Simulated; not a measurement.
# Ba4GaSn3: one candidate structure, part 3 of 3

Where does Ba4GaSn3 go from the start given, VCu3S4 type (P-43m, No. 215)?

DFT PBE, scalar-relativistic, plane waves, PAW. Earlier steps stand in the parts before.

**4. Full relaxation**

Input file input.yaml:

```yaml
crystal:
  lattice:
    - [7.4091220068, 0.0, 0.0]
    - [0.0, 7.4091220068, 0.0]
    - [0.0, 0.0, 7.4091220068]
  atoms:
    - { symbol: Ba, position: [0.2772502797, 0.2772502797, 0.2772502797] }
    - { symbol: Ba, position: [0.2772502797, 0.7227497203, 0.7227497203] }
    - { symbol: Ba, position: [0.7227497203, 0.7227497203, 0.2772502797] }
    - { symbol: Ba, position: [0.7227497203, 0.2772502797, 0.7227497203] }
    - { symbol: Ga, position: [0.0, 0.0, 0.0] }
    - { symbol: Sn, position: [0.5, 0.0, 0.0] }
    - { symbol: Sn, position: [0.0, 0.5, 0.0] }
    - { symbol: Sn, position: [0.0, 0.0, 0.5] }
basis:
  ecutwfc: 420
kpoints:
  mp_grid: { grid: [6, 6, 6] }
hamiltonian:
  xc: pbe
scf:
  occupations: { method: gaussian, width: 0.1 }
output:
  forces: true
  stress: true
  eigenvalues: true
relax:
  adjacent_minimum: "off"
  f_tol: 0.01
  max_steps: 80
  cell: { stress_tol: 0.05 }
```

On the command line:

```console
$ dft run input.yaml --threads 1 --pin off --max-ram 2560MiB --backend cpu --events-out ev --progress --plain --runs-dir out
```

What it wrote:

```text
Warning: RAYON_NUM_THREADS=1 ignored (pool sized by the plan → 1); use --threads N
Engine: dft, aarch64-unknown-linux-gnu
Pseudopotentials: kind: paw
Pseudopotential: Ba, paw, valence charge 10, recommended cutoff 420 eV (normal), Ba.paw
Pseudopotential: Ga, paw, valence charge 13, recommended cutoff 420 eV (normal), Ga.paw
Pseudopotential: Sn, paw, valence charge 14, recommended cutoff 420 eV (normal), Sn.paw
Functional definition: PBE
  parameter kappa = 0.804
  parameter beta = 0.06672455060314922
  exchange = pbe_x(kappa = kappa, mu = beta*pi^2/3)
  correlation = pbe_c(beta = beta)
Crystal: 8 atoms, lattice volume = 406.724 Å³
Basis set: ecut = 420 eV, 8025 PW (Γ), exchange–correlation on 100×100×100 points (8 copies of the dense FFT grid, shifted against one another)
Bands: 57, of which v1, the nominal top of the filled ones, is band 48 counted from 1 (47 counted from 0)
Symmetry: 24 space group operations
Space group: P-43m (ITA 215), of the structure as read, at distance tolerance 7.4e-5 Å
k-points: 20 of 216 (time reversal used)
Non-local potential: Ba, projectors of the file, l = 0: 3, l = 1: 2, l = 2: 2, l = 3: 2
Non-local potential: Ga, projectors of the file, l = 0: 2, l = 1: 2, l = 2: 3, l = 3: 1
Non-local potential: Sn, projectors of the file, l = 0: 2, l = 1: 2, l = 2: 2, l = 3: 2
PAW form: soft (Blöchl's): semilocal exchange-correlation on the pseudo side does not see the compensation charge
PAW one-centre angular grid: Ba, 194 points (default); XC on 64 Gauss nodes
PAW one-centre angular grid: Ga, 590 points (default); XC on 64 Gauss nodes
PAW one-centre angular grid: Sn, 590 points (default); XC on 64 Gauss nodes
Initial density: superposition of atomic densities (neutral atoms: chi_scale 0, normalization atom), corrected by the library's trained network
Initial wavefunctions: pseudopotential atomic-orbital guess
Functional: x = pbe(κ = 0.804, μ = 0.2195149727645171), c = pbe(β = 0.06672455060314922)
SCF iter   1: F=—  HF=-45653.427945 eV  |F-HF|=—  |Δ(HF+E_count)|=         —  Δρ=2.64e-3  dr2=1.23e-1  ethr=1.77e-3  ⟨swp⟩=12.0  Hψ=5600  notcnv=0
preconditioner: auto → Kerker (q_TF=auto, 2.141 Å⁻¹)  [metal: Δε(μ)=0.009 eV  Ē_g=3.729 eV  σ=0.100 eV  W_gap=0.05  n_scr=80 (ndim 8)  ℏωp=8.8 eV  f_vac=0.008  D(μ)=12.66/eV (n_scr^D=80)]
SCF iter   2: F=—  HF=-45653.410562 eV  |F-HF|=—  |Δ(HF+E_count)|=   1.74e-2  Δρ=1.61e-3  dr2=4.19e-2  ethr=1.29e-4  ⟨swp⟩=1.6  Hψ=1471  notcnv=0
SCF iter   3: F=—  HF=-45653.408201 eV  |F-HF|=—  |Δ(HF+E_count)|=   2.36e-3  Δρ=1.17e-3  dr2=7.76e-3  ethr=4.41e-5  ⟨swp⟩=2.1  Hψ=1677  notcnv=0
SCF iter   4: F=—  HF=-45653.405005 eV  |F-HF|=—  |Δ(HF+E_count)|=   3.20e-3  Δρ=4.28e-4  dr2=2.30e-3  ethr=8.17e-6  ⟨swp⟩=2.0  Hψ=1636  notcnv=0
SCF iter   5: F=—  HF=-45653.405624 eV  |F-HF|=—  |Δ(HF+E_count)|=   6.20e-4  Δρ=2.93e-4  dr2=8.24e-4  ethr=2.42e-6  ⟨swp⟩=2.0  Hψ=1990  notcnv=0
SCF iter   6: F=—  HF=-45653.405610 eV  |F-HF|=—  |Δ(HF+E_count)|=   1.39e-5  Δρ=1.74e-4  dr2=3.11e-4  ethr=8.67e-7  ⟨swp⟩=2.1  Hψ=2002  notcnv=0
SCF iter   7: F=—  HF=-45653.405602 eV  |F-HF|=—  |Δ(HF+E_count)|=   7.94e-6  Δρ=3.18e-5  dr2=1.01e-5  ethr=3.28e-7  ⟨swp⟩=2.0  Hψ=1682  notcnv=0
SCF iter   8: F=—  HF=-45653.405276 eV  |F-HF|=—  |Δ(HF+E_count)|=   3.26e-4  Δρ=1.59e-5  dr2=2.37e-6  ethr=1.06e-8  ⟨swp⟩=2.6  Hψ=1825  notcnv=0
SCF iter   9: F=-45653.405277 eV  HF=-45653.405277 eV  |F-HF|=9.70e-9  |Δ(HF+E_count)|=   3.44e-7  Δρ=3.13e-6  dr2=8.30e-8  ethr=1.05e-10  ⟨swp⟩=12.1  Hψ=6623  notcnv=0
SCF 1 converged in 9 iterations: F = -45653.405277 eV  dr2 = 8.30e-8
relax step   1: F+E_penalty+E_count = -45653.40527674 eV  Δ(F+E_penalty+E_count) = +0.000e0 eV  max|allowed force component| = 2.133e-2 eV/Å  Δτ_max = 0.0000 Å  P = -0.060 GPa  Ω = 406.724 Å³  (9 SCF iters, dr2 threshold 1.00e-7 eV, accepted)
Crystal: 8 atoms, lattice volume = 407.393 Å³
Initial density: handed on by an earlier stage of this run
Initial wavefunctions: those handed on with the density
iter 1 solved again at ethr=2.30e-5 eV; its pass at ethr=3.10e-3 eV (dr2=2.19e-2 eV) is discarded
SCF iter   1: F=—  HF=-45653.409974 eV  |F-HF|=—  |Δ(HF+E_count)|=         —  Δρ=8.23e-4  dr2=2.39e-2  ethr=2.30e-5  ⟨swp⟩=2.0  Hψ=4614  notcnv=0
preconditioner: auto → Kerker (q_TF=auto, 2.140 Å⁻¹)  [metal: Δε(μ)=0.004 eV  Ē_g=3.757 eV  σ=0.100 eV  W_gap=0.02  n_scr=80 (ndim 8)  ℏωp=8.8 eV  f_vac=0.005  D(μ)=12.05/eV (n_scr^D=80)]
SCF iter   2: F=—  HF=-45653.407805 eV  |F-HF|=—  |Δ(HF+E_count)|=   2.17e-3  Δρ=4.49e-4  dr2=7.47e-3  ethr=2.30e-5  ⟨swp⟩=1.0  Hψ=1140  notcnv=0
SCF iter   3: F=—  HF=-45653.406841 eV  |F-HF|=—  |Δ(HF+E_count)|=   9.65e-4  Δρ=1.05e-4  dr2=1.37e-4  ethr=7.87e-6  ⟨swp⟩=1.6  Hψ=1167  notcnv=0
SCF iter   4: F=—  HF=-45653.406871 eV  |F-HF|=—  |Δ(HF+E_count)|=   3.03e-5  Δρ=5.20e-5  dr2=1.14e-5  ethr=1.44e-7  ⟨swp⟩=2.1  Hψ=1734  notcnv=0
SCF iter   5: F=—  HF=-45653.406548 eV  |F-HF|=—  |Δ(HF+E_count)|=   3.23e-4  Δρ=2.02e-5  dr2=4.07e-6  ethr=1.20e-8  ⟨swp⟩=2.0  Hψ=2002  notcnv=0
SCF iter   6: F=—  HF=-45653.406548 eV  |F-HF|=—  |Δ(HF+E_count)|=   1.64e-7  Δρ=8.79e-6  dr2=9.42e-7  ethr=4.29e-9  ⟨swp⟩=2.0  Hψ=1523  notcnv=0
SCF iter   7: F=—  HF=-45653.406548 eV  |F-HF|=—  |Δ(HF+E_count)|=   3.17e-7  Δρ=3.72e-6  dr2=1.62e-7  ethr=9.92e-10  ⟨swp⟩=2.0  Hψ=1723  notcnv=0
SCF iter   8: F=—  HF=-45653.406548 eV  |F-HF|=—  |Δ(HF+E_count)|=   6.56e-8  Δρ=1.64e-6  dr2=3.24e-8  ethr=2.99e-11  ⟨swp⟩=7.8  Hψ=5083  notcnv=0
SCF iter   9: F=-45653.406548 eV  HF=-45653.406548 eV  |F-HF|=2.33e-10  |Δ(HF+E_count)|=   4.58e-9  Δρ=4.45e-7  dr2=2.48e-9  ethr=2.99e-11  ⟨swp⟩=5.3  Hψ=3763  notcnv=0
SCF 2 converged in 9 iterations: F = -45653.406548 eV  dr2 = 2.48e-9
relax step   2: F+E_penalty+E_count = -45653.40654829 eV  Δ(F+E_penalty+E_count) = -1.272e-3 eV  max|allowed force component| = 8.508e-3 eV/Å  Δτ_max = 0.0142 Å  P = -0.020 GPa  Ω = 407.393 Å³  energy of the carried Pulay correction = -2.714e-5 eV  (9 SCF iters, dr2 threshold 2.84e-8 eV, accepted)
Crystal: 8 atoms, lattice volume = 408.037 Å³
iter 1 solved again at ethr=1.20e-5 eV; its pass at ethr=3.10e-3 eV (dr2=1.14e-2 eV) is discarded
SCF iter   1: F=—  HF=-45653.408740 eV  |F-HF|=—  |Δ(HF+E_count)|=         —  Δρ=5.96e-4  dr2=1.26e-2  ethr=1.20e-5  ⟨swp⟩=2.0  Hψ=4609  notcnv=0
preconditioner: auto → Kerker (q_TF=auto, 2.140 Å⁻¹)  [metal: Δε(μ)=0.007 eV  Ē_g=3.759 eV  σ=0.100 eV  W_gap=0.04  n_scr=80 (ndim 8)  ℏωp=8.8 eV  f_vac=0.005  D(μ)=12.06/eV (n_scr^D=80)]
SCF iter   2: F=—  HF=-45653.407597 eV  |F-HF|=—  |Δ(HF+E_count)|=   1.14e-3  Δρ=3.26e-4  dr2=3.95e-3  ethr=1.20e-5  ⟨swp⟩=1.0  Hψ=1140  notcnv=0
SCF iter   3: F=—  HF=-45653.407087 eV  |F-HF|=—  |Δ(HF+E_count)|=   5.10e-4  Δρ=7.49e-5  dr2=7.20e-5  ethr=4.15e-6  ⟨swp⟩=1.6  Hψ=1167  notcnv=0
SCF iter   4: F=—  HF=-45653.407094 eV  |F-HF|=—  |Δ(HF+E_count)|=   7.72e-6  Δρ=3.66e-5  dr2=5.65e-6  ethr=7.58e-8  ⟨swp⟩=2.1  Hψ=1734  notcnv=0
SCF iter   5: F=—  HF=-45653.406790 eV  |F-HF|=—  |Δ(HF+E_count)|=   3.04e-4  Δρ=1.47e-5  dr2=1.78e-6  ethr=5.94e-9  ⟨swp⟩=2.0  Hψ=1992  notcnv=0
SCF iter   6: F=—  HF=-45653.406790 eV  |F-HF|=—  |Δ(HF+E_count)|=   3.01e-8  Δρ=6.25e-6  dr2=5.26e-7  ethr=1.88e-9  ⟨swp⟩=2.0  Hψ=1523  notcnv=0
SCF iter   7: F=—  HF=-45653.406790 eV  |F-HF|=—  |Δ(HF+E_count)|=   1.54e-7  Δρ=2.60e-6  dr2=7.97e-8  ethr=5.54e-10  ⟨swp⟩=2.6  Hψ=1666  notcnv=0
SCF iter   8: F=—  HF=-45653.406790 eV  |F-HF|=—  |Δ(HF+E_count)|=   3.31e-8  Δρ=1.16e-6  dr2=1.55e-8  ethr=8.39e-11  ⟨swp⟩=3.0  Hψ=2140  notcnv=0
SCF iter   9: F=—  HF=-45653.406790 eV  |F-HF|=—  |Δ(HF+E_count)|=   2.04e-9  Δρ=3.14e-7  dr2=1.19e-9  ethr=1.63e-11  ⟨swp⟩=3.0  Hψ=2592  notcnv=0
SCF iter  10: F=—  HF=-45653.406790 eV  |F-HF|=—  |Δ(HF+E_count)|=  5.02e-10  Δρ=1.73e-7  dr2=2.46e-10  ethr=1.26e-12  ⟨swp⟩=2.0  Hψ=1715  notcnv=0
SCF iter  11: F=-45653.406790 eV  HF=-45653.406790 eV  |F-HF|=1.46e-11  |Δ(HF+E_count)|=  9.46e-11  Δρ=6.30e-8  dr2=3.77e-11  ethr=1.00e-12  ⟨swp⟩=5.8  Hψ=4402  notcnv=0
SCF 3 converged in 11 iterations: F = -45653.406790 eV  dr2 = 3.77e-11
relax step   3: F+E_penalty+E_count = -45653.40679037 eV  Δ(F+E_penalty+E_count) = -2.421e-4 eV  max|allowed force component| = 4.031e-5 eV/Å  Δτ_max = 0.0103 Å  P = +0.003 GPa  Ω = 408.037 Å³  energy of the carried Pulay correction = -5.319e-5 eV  (11 SCF iters, accepted)
Initial wavefunctions: pseudopotential atomic-orbital guess (no wavefunctions were taken with the density)
iter 1 solved again at ethr=1.33e-6 eV; its pass at ethr=3.10e-3 eV (dr2=1.26e-3 eV) is discarded
SCF iter   1: F=—  HF=-45653.406711 eV  |F-HF|=—  |Δ(HF+E_count)|=         —  Δρ=5.79e-5  dr2=3.50e-7  ethr=1.33e-6  ⟨swp⟩=3.0  Hψ=8419  notcnv=0
eigensolver tolerance schedule: the retry pair's looser diagonalisation over-reported the residual by 3599.17 of it (diagonalisation noise at an unbounded share of the residual, at the tolerance the schedule requests for it); recorded, not acted on — ethr = c·dr2/N_el stays at c = 1.0e-1
preconditioner: auto → Kerker (q_TF=auto, 2.140 Å⁻¹)  [metal: Δε(μ)=0.017 eV  Ē_g=3.748 eV  σ=0.100 eV  W_gap=0.09  n_scr=80 (ndim 8)  ℏωp=8.8 eV  f_vac=0.005  D(μ)=12.54/eV (n_scr^D=80)]
SCF iter   2: F=—  HF=-45653.406738 eV  |F-HF|=—  |Δ(HF+E_count)|=   2.71e-5  Δρ=2.93e-5  dr2=8.72e-8  ethr=3.69e-10  ⟨swp⟩=4.2  Hψ=2915  notcnv=0
SCF iter   3: F=—  HF=-45653.406840 eV  |F-HF|=—  |Δ(HF+E_count)|=   1.02e-4  Δρ=9.73e-6  dr2=1.34e-8  ethr=9.18e-11  ⟨swp⟩=2.0  Hψ=1702  notcnv=0
SCF iter   4: F=—  HF=-45653.406852 eV  |F-HF|=—  |Δ(HF+E_count)|=   1.24e-5  Δρ=1.41e-6  dr2=1.72e-9  ethr=1.41e-11  ⟨swp⟩=2.0  Hψ=1636  notcnv=0
SCF iter   5: F=—  HF=-45653.406853 eV  |F-HF|=—  |Δ(HF+E_count)|=   2.52e-7  Δρ=2.74e-7  dr2=3.26e-10  ethr=1.81e-12  ⟨swp⟩=2.8  Hψ=1971  notcnv=0
SCF iter   6: F=—  HF=-45653.406853 eV  |F-HF|=—  |Δ(HF+E_count)|=   3.86e-9  Δρ=1.15e-7  dr2=1.41e-10  ethr=1.00e-12  ⟨swp⟩=8.2  Hψ=5048  notcnv=0
SCF iter   7: F=-45653.406853 eV  HF=-45653.406853 eV  |F-HF|=2.91e-11  |Δ(HF+E_count)|=  1.02e-10  Δρ=3.84e-8  dr2=1.48e-11  ethr=1.00e-12  ⟨swp⟩=4.8  Hψ=3740  notcnv=0
SCF 4 converged in 7 iterations: F = -45653.406853 eV  dr2 = 1.48e-11
relax step   4: F+E_penalty+E_count = -45653.40685272 eV  Δ(F+E_penalty+E_count) = -6.235e-5 eV  max|allowed force component| = 4.110e-5 eV/Å  Δτ_max = 0.0000 Å  P = +0.003 GPa  Ω = 408.037 Å³  stress off target by 2.74e-3 GPa  SCF on the basis re-selected at this cell (its energy is not comparable with the rows above)  (7 SCF iters)
basis re-selected at this cell: Δ(F+E_penalty+E_count) = -6.235e-5 eV, ΔP = -0.000 GPa vs the last step (what re-selecting the basis moved, of the pressure what is left beyond the Pulay correction that the steps carried, after the strain that the cell walked since its last selection, with what the two solves' SCF thresholds leave and, on support functions, any second-order correction that the steps lacked; it is no measure of the basis error at this ecutwfc). This SCF's stress stands 2.74e-3 GPa from its target on what of the cell is left free (relax.cell.stress_tol is 5.00e-2 GPa) and its largest allowed force component is 4.11e-5 eV/Å (relax.f_tol is 1.00e-2 eV/Å): within both
SCF converged after 7 iterations
Free energy (F): -45653.406853 eV
Harris-Foulkes:  -45653.406853 eV  (|F-HF|=2.91e-11)
Internal energy: -45653.344148 eV  (E = F + TS)
E sigma→0 (E₀):  -45653.375500 eV
Entropy (-TS):   -0.062705 eV (-7.838 meV/atom)
Fermi energy:    5.238712 eV
--- Per-component energies (eV) ---
  E_band       = -876.296908
  E_kinetic    = 1342.242753
  E_local      = -8814.963075  (includes V_loc(G=0)·N_el)
  E_nonlocal   = 552.514567
  E_hartree    = 4267.821863
  E_xc         = -1883.072170
  E_vxc        = -880.282665  (∫ρ·V_xc dr)
  E_paw        = -35295.716624  (= ΣΔE_a)
  E_vpaw       = -1611.452407  (= ΣTr[D̂ρ^β])
  E_aug_tail   = -0.000130  (compensation charges beyond the density's cutoff)
  E_ewald      = -5822.171333
  E_smearing   = -0.062705  (= −TS)
  E_closure    = 0.000000  (closes the sum)
  Σ components = -45653.406853   (vs F -45653.406853, Δ=0.00e0)
--- Forces (eV/Å), atoms counted from 1 ---
  atom   1  Ba    -0.00004110    -0.00004110    -0.00004110
  atom   2  Ba    -0.00004110     0.00004110     0.00004110
  atom   3  Ba     0.00004110     0.00004110    -0.00004110
  atom   4  Ba     0.00004110    -0.00004110     0.00004110
  atom   5  Ga    -0.00000000    -0.00000000    -0.00000000
  atom   6  Sn    -0.00000000     0.00000000    -0.00000000
  atom   7  Sn     0.00000000     0.00000000     0.00000000
  atom   8  Sn    -0.00000000     0.00000000     0.00000000
  max |Σ_I F_I| component: 1.70e-17 eV/Å
--- Stress (GPa, compression-positive) ---
        0.002736       0.000000       0.000000
        0.000000       0.002736       0.000000
        0.000000       0.000000       0.002736
  P = ⅓ Tr σ = 0.0027 GPa (0.027 kbar)
--- Band table (eV; the first three rows and the last of 20) ---
  k-point 0: bands = ["-23.0318", "-23.0211", "-23.0211", "-23.0211", "-15.4029", "-15.4029", "-15.4029", "-15.4019", "-15.4019", "-15.4019", "-15.3933", "-15.3924", "-15.3924", "-15.3913", "-15.3913", "-15.3913", "-15.3708", "-15.3708", "-15.3694", "-9.4927", "-9.4927", "-9.4927", "-9.4820", "-9.4820", "-8.4718", "-8.3495", "-8.3495", "-8.3169", "-8.3169", "-8.3169", "-8.2268", "-8.2268", "-8.2268", "-8.1910", "-8.1910", "-8.1910", "-1.5398", "-0.7268", "-0.7268", "0.7670", "3.6109", "3.6109", "3.6109", "4.7807", "4.7807", "4.7807", "5.0929", "5.5021", "5.5021", "5.5021", "6.3904", "6.3904", "6.8676", "7.2204", "7.2204", "7.2204", "8.1793"]
  k-point 1: bands = ["-23.0313", "-23.0215", "-23.0211", "-23.0211", "-15.4030", "-15.4030", "-15.4028", "-15.4019", "-15.4018", "-15.4018", "-15.3933", "-15.3925", "-15.3924", "-15.3913", "-15.3913", "-15.3913", "-15.3708", "-15.3707", "-15.3695", "-9.4928", "-9.4928", "-9.4928", "-9.4820", "-9.4820", "-8.4631", "-8.3436", "-8.3416", "-8.3213", "-8.3168", "-8.3168", "-8.2351", "-8.2259", "-8.2259", "-8.2030", "-8.1921", "-8.1921", "-1.4929", "-0.7610", "-0.7260", "0.7097", "3.6742", "3.6742", "3.7191", "4.6656", "4.7925", "4.7925", "5.2124", "5.3998", "5.3998", "5.5057", "6.3683", "6.3928", "6.9657", "7.0322", "7.0322", "7.2761", "7.8749"]
  k-point 2: bands = ["-23.0303", "-23.0226", "-23.0211", "-23.0211", "-15.4031", "-15.4031", "-15.4026", "-15.4019", "-15.4017", "-15.4017", "-15.3934", "-15.3926", "-15.3924", "-15.3913", "-15.3913", "-15.3913", "-15.3707", "-15.3705", "-15.3697", "-9.4931", "-9.4928", "-9.4928", "-9.4820", "-9.4819", "-8.4422", "-8.3476", "-8.3201", "-8.3168", "-8.3168", "-8.3107", "-8.2575", "-8.2341", "-8.2237", "-8.2237", "-8.1948", "-8.1948", "-1.3749", "-0.8571", "-0.7243", "0.6101", "3.8082", "3.8275", "3.8275", "4.7950", "4.8195", "4.8195", "5.1638", "5.1638", "5.2983", "5.5128", "6.3206", "6.3973", "6.7565", "6.7565", "6.8568", "7.2575", "7.8121"]
  k-point 19: bands = ["-23.0273", "-23.0226", "-23.0226", "-23.0226", "-15.4034", "-15.4034", "-15.4034", "-15.4010", "-15.4010", "-15.4010", "-15.3941", "-15.3941", "-15.3925", "-15.3925", "-15.3925", "-15.3873", "-15.3703", "-15.3703", "-15.3703", "-9.4929", "-9.4929", "-9.4929", "-9.4817", "-9.4817", "-8.4549", "-8.3837", "-8.3837", "-8.3837", "-8.2615", "-8.2615", "-8.2615", "-8.2038", "-8.2038", "-8.1949", "-8.1949", "-8.1949", "-0.9196", "-0.9196", "-0.9196", "-0.0652", "4.2792", "4.2792", "4.2792", "5.1559", "5.1559", "5.1725", "5.2207", "5.2207", "5.2207", "6.0407", "6.0407", "6.0407", "6.2871", "7.0484", "7.0484", "7.0484", "8.0073"]
--- Relaxed structure (3 steps of the walk, 3 accepted, 1 SCFs on fresh bases) ---
  F+E_penalty+E_count = -45653.40685272 eV   max|allowed force component| = 4.110e-5 eV/Å   (the final SCF, on the basis selected at the relaxed cell)
  cell:  # Å, volume = 408.0366 Å³
    - [7.4170815641829675, 7.2222372914521344e-34, 3.0172902462066694e-33]
    - [8.185202263645752e-34, 7.4170815641829675, -4.49383653690355e-33]
    - [2.9851914138002156e-33, -4.4617377044970966e-33, 7.4170815641829675]
  atoms:
    - { symbol: Ba, position: [0.2753439296335026, 0.2753439296335026, 0.2753439296335026] }
    - { symbol: Ba, position: [0.2753439296335026, 0.7246560703664974, 0.7246560703664974] }
    - { symbol: Ba, position: [0.7246560703664974, 0.7246560703664974, 0.2753439296335026] }
    - { symbol: Ba, position: [0.7246560703664974, 0.2753439296335026, 0.7246560703664974] }
    - { symbol: Ga, position: [8.780005281250063e-20, 1.4633342135416838e-20, -2.9266684270833645e-20] }
    - { symbol: Sn, position: [0.5, 1.4633342135416853e-20, -2.926668427083367e-20] }
    - { symbol: Sn, position: [8.780005281250107e-20, 0.5, -2.92666842708336e-20] }
    - { symbol: Sn, position: [8.780005281250101e-20, 1.463334213541671e-20, 0.5] }
```

Run time: 4 min. Hardware: 1 thread of Arm Neoverse V1, shared host; peak memory 0.73 GiB.

Relaxation path:

```csv
step,energy from step 1 (eV/cell),largest force component (eV/Å),pressure (GPa),volume (Å³)
1,0.0000,0.0213,-0.06,406.72
2,-0.0013,0.0085,-0.02,407.39
3,-0.0015,0.0000,0.00,408.04
4,-0.0016,0.0000,0.00,408.04
```

Step 1 is the start. Step 4 repeats the geometry before it on a plane-wave basis chosen anew for that cell, so its energy need not be comparable with the rows above.

|  | before | after | change |
| --- | --- | --- | --- |
| a (Å) | 7.409 | 7.417 | +0.1 % |
| b (Å) | 7.409 | 7.417 | +0.1 % |
| c (Å) | 7.409 | 7.417 | +0.1 % |
| volume (Å³/atom) | 50.84 | 51.00 | +0.3 % |
| shortest distance (Å) | 3.341 | 3.334 | -0.2 % |
| space group (0.01 Å) | P-43m | P-43m | same |

The run keeps the 24 symmetry operations of the start, so it could not have lowered the symmetry.

**5. Variant: mp_grid.grid [8, 8, 8], mixing.algorithm msr1, mixing.beta 0.1, mixing.ndim 2**

Input file input.yaml:

```yaml
crystal:
  lattice:
    - [7.4170815642, 0.0, 0.0]
    - [0.0, 7.4170815642, 0.0]
    - [0.0, 0.0, 7.4170815642]
  atoms:
    - { symbol: Ba, position: [0.2753439296, 0.2753439296, 0.2753439296] }
    - { symbol: Ba, position: [0.2753439296, 0.7246560704, 0.7246560704] }
    - { symbol: Ba, position: [0.7246560704, 0.7246560704, 0.2753439296] }
    - { symbol: Ba, position: [0.7246560704, 0.2753439296, 0.7246560704] }
    - { symbol: Ga, position: [0.0, 0.0, 0.0] }
    - { symbol: Sn, position: [0.5, 0.0, 0.0] }
    - { symbol: Sn, position: [0.0, 0.5, 0.0] }
    - { symbol: Sn, position: [0.0, 0.0, 0.5] }
basis:
  ecutwfc: 420
kpoints:
  mp_grid: { grid: [8, 8, 8] }
hamiltonian:
  xc: pbe
scf:
  occupations: { method: gaussian, width: 0.1 }
  mixing: { algorithm: msr1, beta: 0.1, ndim: 2 }
output:
  forces: true
  eigenvalues: true
  stress: true
```

On the command line:

```console
$ dft run input.yaml --threads 1 --pin off --max-ram 2560MiB --backend cpu --events-out ev --progress --plain --runs-dir out
```

What it wrote, shortened:

```text
Warning: RAYON_NUM_THREADS=1 ignored (pool sized by the plan → 1); use --threads N
[...]
[... 5 set-up lines as earlier in the session ...]
[...]
Crystal: 8 atoms, lattice volume = 408.037 Å³
[...]
  atom   5  Ga    -0.00000000     0.00000000     0.00000000
  atom   6  Sn     0.00000000    -0.00000000     0.00000000
  atom   7  Sn     0.00000000    -0.00000000    -0.00000000
  atom   8  Sn     0.00000000    -0.00000000    -0.00000000
[...]
--- Stress (GPa, compression-positive) ---
        0.000988      -0.000000      -0.000000
        0.000000       0.000988       0.000000
       -0.000000       0.000000       0.000988
  P = ⅓ Tr σ = 0.0010 GPa (0.010 kbar)
--- Band table (eV; the first three rows and the last of 35) ---
[...]
```

It took 1.9 min on 1 thread of Arm Neoverse V1, shared host; peak memory 0.85 GiB.

```tsv
run	ending	energy change	pressure (GPa)	gap (eV)	force (eV/Å)	cycles	time
step 4	converged	0	0.0	0.00	0.00	-	4 min
variant	converged	+1.2 meV/atom	0.0	0.00	0.00	15	1.9 min
```

Changing the k-point mesh and mixing moves the energy by +1.2 meV/atom. Mixing only sets the path, so the shift comes from the other change. Sampling errors of the energy have no fixed sign. The other settings changed steer the path, not the converged energy, so the shift is the mesh's.

**6. Results**

The summary covers parts 1 to 3. Changes of volume or cell count from the first structure of part 1.

Formation energies count from the elements, computed with the same settings in runs not shown here.

| quantity | value |
| --- | --- |
| cell | a = 7.417 Å, b = 7.417 Å, c = 7.417 Å, α = 90.00°, β = 90.00°, γ = 90.00° |
| space group | P-43m (No. 215) |
| volume | 51.00 Å³/atom |
| gap on the mesh | none (metal) |
| formation energy from the elements | +0.055 eV/atom |

In words: The space group stayed P-43m, and from the first guess the volume went from 42.70 to 51.00 Å³/atom. The formation energy of +0.05 eV/atom is positive, so the elements lie lower than this structure; another structure of the compound can lie lower.
